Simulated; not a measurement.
# AcN (zincblende): a single-point run

Wanted: a converged single-point run for AcN (zincblende), and a check of what comes out. The structure is shown as the input types it.

Program: an electronic-structure code. Level of theory: DFT PBE, scalar-relativistic, plane waves, PAW. These are calculated values, not measurements.

## Step 1: Starting point

It takes space group F-43m (No. 216, cubic). The conventional cell has a = 5.840 Å, b = 5.840 Å, c = 5.840 Å, α = 90.00°, β = 90.00°, γ = 90.00°. Around Ac (site symmetry -43m) lie 4 N at 2.53 Å. Around N (site symmetry -43m) lie 4 Ac at 2.53 Å.

Coordinates:

```xyz
2
Lattice="0.0000 2.9201 2.9201 2.9201 0.0000 2.9201 2.9201 2.9201 0.0000" Properties=species:S:1:pos:R:3 pbc="T T T"
Ac    0.0000    0.0000    0.0000
N     1.4600    1.4600    1.4600
```

## Step 2: Input and run

The input, input.yaml:

```yaml
crystal:
  lattice:
    - [0.0, 2.9200521331, 2.9200521331]
    - [2.9200521331, 0.0, 2.9200521331]
    - [2.9200521331, 2.9200521331, 0.0]
  atoms:
    - { symbol: Ac, position: [0.0, 0.0, 0.0] }
    - { symbol: "N", position: [0.25, 0.25, 0.25] }
basis:
  ecutwfc: 600
  ecutrho_ratio: 5
kpoints:
  mp_grid: { grid: [10, 10, 10] }
hamiltonian:
  xc: pbe
scf:
  occupations: { method: gaussian, width: 0.05 }
  max_iter: 50
output:
  forces: true
  stress: true
magnetization:
  spin_polarized: true
  initial_magnetization: 1
```

Run with:

```sh
dft run input.yaml --threads 2 --pin off --max-ram 3072MiB --backend cpu --events-out ev --progress --plain --runs-dir out
```

The log of the run, cut to the lines that bear on the results:

```text
Warning: RAYON_NUM_THREADS=2 ignored (pool sized by the plan → 2); use --threads N
[...]
Pseudopotentials: kind: paw
Pseudopotential: Ac, paw, valence charge 21, recommended cutoff 590 eV (normal), Ac.paw
Pseudopotential: N, paw, valence charge 5, recommended cutoff 420 eV (normal), N.paw
Functional definition: PBE
[...]
Crystal: 2 atoms, lattice volume = 49.797 Å³
Basis set: ecut = 600 eV, 1687 PW (Γ), exchange–correlation on 80×80×80 points (8 copies of the dense FFT grid, shifted against one another)
Bands: 18, of which v1, the nominal top of the filled ones, is band 13 counted from 1 (12 counted from 0)
Symmetry: 24 space group operations
Space group: F-43m (ITA 216), of the structure as read, at distance tolerance 3.7e-5 Å
Magnetic group: BNS 216.74 (UNI 1576), of the structure as read, at distance tolerance 3.7e-5 Å
k-points: 47 of 1000 (time reversal used)
[...]
Starting moments: Σ|m| = 1 μB on 2 of 2 sites
[...]
SCF iter   1: F=—  HF=-16418.134184 eV  |F-HF|=—  |Δ(HF+E_count)|=         —  Δρ=1.75e-2 (↑1.75e-2 ↓1.72e-2)  dr2=6.13e-1  dr2_m=5.86e-3  M=1.000 μB ∫|m|=1.000 μB  β_m=0.30  ethr=2.35e-3  ⟨swp⟩=1.0  Hψ=14639  notcnv=0
[...]
spin=Collinear: Kerker preconditioning applied to the charge; magnetization (m = ρ↑ − ρ↓) channel mixes plain (no charge-response kernel on spin).
[...]
SCF iter  11: F=-16420.650214 eV  HF=-16420.650214 eV  |F-HF|=2.56e-8  |Δ(HF+E_count)|=   4.91e-8  Δρ=3.48e-6 (↑3.45e-6 ↓3.48e-6)  dr2=4.33e-8  dr2_m=9.32e-12  M=-0.000 μB ∫|m|=0.000 μB  ethr=1.67e-10  ⟨swp⟩=2.9  Hψ=5863  notcnv=0
[...]
WARN: the starting moments were not kept: the SCF closed with an absolute magnetisation of 1.6e-6 μB, where they sum to 1 μB in size (2 sites). That is at most 0.1 of that sum. Measured as dr2_m measures the in/out step, that magnetisation stands 2.2e-13 eV from none, at or under the [...]
SCF converged after 11 iterations
Magnetization: -0.0000 μB (13.0000 up, 13.0000 down)
Absolute magnetization: 0.0000 μB (∫|ρ↑−ρ↓|, with the PAW one-centre terms)
Spin contamination: 0.0000 ħ² per cell (⟨S²⟩ above its minimum at these occupations)
Per-site moments (μB) at R_I (Å): [(2.766322855981407e-7, 1.0431462226513097), (8.447459772020463e-8, 1.0431462226513097)]
Free energy (F): -16420.650214 eV
[...]
E sigma→0 (E₀):  -16420.650213 eV
Entropy (-TS):   -0.000003 eV (-0.002 meV/atom)
Fermi energy:    11.391421 eV
[...]
--- Forces (eV/Å), atoms counted from 1 ---
  atom   1  Ac     0.00000000     0.00000000     0.00000000
  atom   2  N     -0.00000000     0.00000000     0.00000000
[...]
--- Stress (GPa, compression-positive) ---
       -0.000227       0.000000      -0.000000
        0.000000      -0.000227       0.000000
       -0.000000       0.000000      -0.000227
  P = ⅓ Tr σ = -0.0002 GPa (-0.002 kbar)
```

Run time: 4.6 s. Hardware: 2 threads of Intel Xeon 6975P-C (Granite Rapids), shared host; peak memory 0.59 GiB.

## Step 3: Can this be trusted?

This run ends as converged, with warnings (seeded moment not kept). Its log warns: «the starting moments were not kept: the SCF closed with an absolute magnetisation of 1.6e-6 μB, where they sum to 1 μB in size (2 sites) ...»

Look at the input: magnetization.spin_polarized is true; magnetization.initial_magnetization is 1. What could go wrong: unrealistic starting moment. The run ends with a total moment of 0.00 μB. The run converged, but that does not make its result sound.

The test: delete magnetization.spin_polarized and magnetization.initial_magnetization (the default then holds).

## Step 4: A check with that setting changed

Other changes include scf.max_iter, output requests.

input.yaml: that of step 2 with these lines changed.

```diff
@@ -17,3 +17,2 @@
   occupations: { method: gaussian, width: 0.05 }
-  max_iter: 50
 output:
@@ -21,4 +20,2 @@
   stress: true
-magnetization:
-  spin_polarized: true
-  initial_magnetization: 1
+  eigenvalues: true
```

Run with:

```sh
dft run input.yaml --threads 2 --pin off --max-ram 3072MiB --backend cpu --events-out ev --progress --plain --runs-dir out
```

From the output:

```text
[...]
Basis set: ecut = 600 eV, 1687 PW (Γ), exchange–correlation on 80×80×80 points (8 copies of the dense FFT grid, shifted against one another)
[...]
k-points: 47 of 1000 (time reversal used)
[...]
SCF iter   1: F=—  HF=-16421.156306 eV  |F-HF|=—  |Δ(HF+E_count)|=         —  Δρ=4.58e-2  dr2=2.18e0  ethr=3.10e-3  ⟨swp⟩=10.3  Hψ=5883  notcnv=0
preconditioner: auto → none  [insulator: Δε(μ)=1.111 eV  Ē_g=12.472 eV  σ=0.050 eV  W_gap=1.00  n_scr=14 (ndim 8)  ℏωp=19.7 eV  f_vac=0.000  D(μ)=0.00/eV (n_scr^D=0)  ε∞_Penn≈3.5]
SCF iter   2: F=—  HF=-16420.664626 eV  |F-HF|=—  |Δ(HF+E_count)|=   4.92e-1  Δρ=1.80e-2  dr2=1.82e-1  ethr=3.10e-3  ⟨swp⟩=3.2  Hψ=1722  notcnv=0
[...]
SCF iter   6: F=—  HF=-16420.650214 eV  |F-HF|=—  |Δ(HF+E_count)|=   1.73e-5  Δρ=2.44e-5  dr2=1.39e-7  ethr=6.65e-8  ⟨swp⟩=2.5  Hψ=1249  notcnv=0
SCF iter   7: F=-16420.650214 eV  HF=-16420.650214 eV  |F-HF|=2.23e-9  |Δ(HF+E_count)|=   3.76e-7  Δρ=3.13e-6  dr2=3.05e-9  ethr=3.85e-10  ⟨swp⟩=8.8  Hψ=4772  notcnv=0
[...]
SCF converged after 7 iterations
Free energy (F): -16420.650214 eV
[...]
E sigma→0 (E₀):  -16420.650213 eV
[...]
Fermi energy:    11.391454 eV
[...]
  P = ⅓ Tr σ = 0.0001 GPa (0.001 kbar)
[...]
```

Wall time 2.1 s (2 threads of Intel Xeon 6975P-C (Granite Rapids), shared host); peak memory 0.53 GiB.

```
       run     ending  energy change  pressure (GPa)  gap (eV)  force (eV/Å)  cycles   time
 first try  converged   0.0 meV/atom             0.0      0.19          0.00      11  4.6 s
second try  converged              0             0.0      0.19          0.00       7  2.1 s
```

## Step 5: Outcome

```
                           quantity                                         value
                          first try                      converged, 11 SCF cycles
                 setting under test  spin_polarized true, initial_magnetization 1
                         second try                       converged, 7 SCF cycles
energy (zero set by the potentials)                                -16420.6502 eV
                           pressure                                      0.00 GPa
                    gap on the mesh                                       0.19 eV
                      largest force                                    0.000 eV/Å
```

In words: Both runs end at the same energy: the doubtful setting did not spoil the result here, but it cost 11 cycles against 7. The gap of the reference lacks spin-orbit coupling, though the cell holds Ac.
